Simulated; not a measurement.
**AsClH6Si2: vertical spin-state energies**

Which spin state of AsClH6Si2 lies lowest at this geometry? The task is vertical spin-state energies, for AsClH6Si2.

Computed with an electronic-structure code through its Python package. Level of theory: MP2/def2-SVPD.

## Step 1: Starting point

Bond lengths: Cl1–Si2 2.066 Å, Si2–Si3 2.212 Å, Si3–As4 2.331 Å, Si2–H5 1.482 Å, Si2–H6 1.482 Å, Si3–H7 1.521 Å, Si3–H8 1.436 Å, As4–H9 1.636 Å, As4–H10 1.571 Å. Angles (14 of 15 angles, heavy atoms first): Cl1–Si2–Si3 107.4°, Si2–Si3–As4 110.7°, Cl1–Si2–H5 111.0°, Cl1–Si2–H6 110.0°, Si3–Si2–H5 108.7°, Si3–Si2–H6 110.2°, Si2–Si3–H7 109.7°, Si2–Si3–H8 112.0°, As4–Si3–H7 105.5°, As4–Si3–H8 110.9°, Si3–As4–H9 90.5°, Si3–As4–H10 93.2°, H5–Si2–H6 109.5°, H7–Si3–H8 107.8°.

No structure file is read: the coordinates are typed or built in the script.

## Step 2: Script

The input, run_spin.py:

```python
# -*- coding: utf-8 -*-
'''Gap between spin states of AsClH6Si2 at one geometry.'''

from dataclasses import dataclass

import dft as az


@dataclass
class Options:
    basis_set: str = 'def2-SVPD'
    method: str = 'mp2'


cfg = Options()

geometry_ang = [
    ('Cl', (-2.5528, 0.3504, -0.023)),
    ('Si', (-0.7078, 1.1901, -0.4195)),
    ('Si', (0.729, -0.4697, -0.6933)),
    ('As', (0.9358, -1.7135, 1.2678)),
    ('H', (-0.7479, 1.9946, -1.6633)),
    ('H', (-0.2876, 2.0504, 0.7115)),
    ('H', (2.1163, 0.0919, -0.9655)),
    ('H', (0.3727, -1.3128, -1.8003)),
    ('H', (-0.6926, -1.7958, 1.4059)),
    ('H', (0.9182, -0.4368, 2.1827)),
]
system = az.Crystal.molecule()
for symbol, xyz in geometry_ang:
    system = system.atom(symbol, xyz)

calc = system.calculation()
calc = calc.basis(gaussian=cfg.basis_set)
calc = calc.correlation(cfg.method)
found = {}
for unpaired in [0, 2]:
    rep = calc.spin('collinear', total=unpaired).run(threads=1).report
    s = unpaired / 2
    found[unpaired] = rep['free_energy_ev']
    print(f'2S+1 = {unpaired + 1}: E = {found[unpaired]:.5f} eV, <S^2> = {abs(rep["mean_field"]["state"]["spin_squared"]):.3f} (pure state {s * (s + 1):.2f})')
lowest = min(found, key=found.get)
for unpaired, e in found.items():
    print(f'multiplicity {unpaired + 1}: {96.485332 * (e - found[lowest]):.1f} kJ/mol above the lowest')
```

## Step 3: What the engine is handed

The engine receives this input (first run):

```yaml
crystal:
  periodic: [false, false, false]
  atoms:
    - { symbol: Cl, position_ang: [-2.5528, 0.3504, -0.023] }
    - { symbol: Si, position_ang: [-0.7078, 1.1901, -0.4195] }
    - { symbol: Si, position_ang: [0.729, -0.4697, -0.6933] }
    - { symbol: As, position_ang: [0.9358, -1.7135, 1.2678] }
    - { symbol: H, position_ang: [-0.7479, 1.9946, -1.6633] }
    - { symbol: H, position_ang: [-0.2876, 2.0504, 0.7115] }
    - { symbol: H, position_ang: [2.1163, 0.0919, -0.9655] }
    - { symbol: H, position_ang: [0.3727, -1.3128, -1.8003] }
    - { symbol: H, position_ang: [-0.6926, -1.7958, 1.4059] }
    - { symbol: H, position_ang: [0.9182, -0.4368, 2.1827] }
basis:
  gaussian:
    orbitals: def2-SVPD
magnetization:
  spin_polarized: true
  initial_magnetization: 0.0
correlation:
  method: mp2
```

## Step 4: The run

Run with:

```console
$ python run_spin.py
```

The program printed:

```text
2S+1 = 1: E = -89120.08429 eV, <S^2> = 0.000 (pure state 0.00)
2S+1 = 3: E = -89114.67017 eV, <S^2> = 2.027 (pure state 2.00)
multiplicity 1: 0.0 kJ/mol above the lowest
multiplicity 3: 522.4 kJ/mol above the lowest
```

Wall time 3.3 min (1 thread of Arm Neoverse V1, shared host); peak memory 0.75 GiB.

## Step 5: Inputs of later runs

The engine's inputs for the other runs:

Run 2, against run 1:

```diff
@@ -19 +19 @@
-  initial_magnetization: 0.0
+  initial_magnetization: 2.0
```

Lines on the test bed's own set-up are left out of the output.

A comment line of the script is reworded here; the code is as run.

## Step 6: What each run gave

The 2 runs, in the order started:

```csv
run,2S+1,energy from run 1 (eV),<S²>,iterations in all,CPU time (s)
1,1,0.0000,0.00,11,12
2,3,5.4141,2.03,170,190
```

## Step 7: Results

| quantity | value |
| --- | --- |
| runs compared | 2 |
| lowest | run 1 (2S+1 = 1) |
| next above it by | 5.414 eV |

What this shows: In order: multiplicity 1 (+0.00 eV) and multiplicity 3 (+5.41 eV), all at the one geometry. The geometry is a force-field or estimated start, not a minimum of this method, and the basis set is short of its limit. All parts are taken at fixed geometry, without zero-point energy.
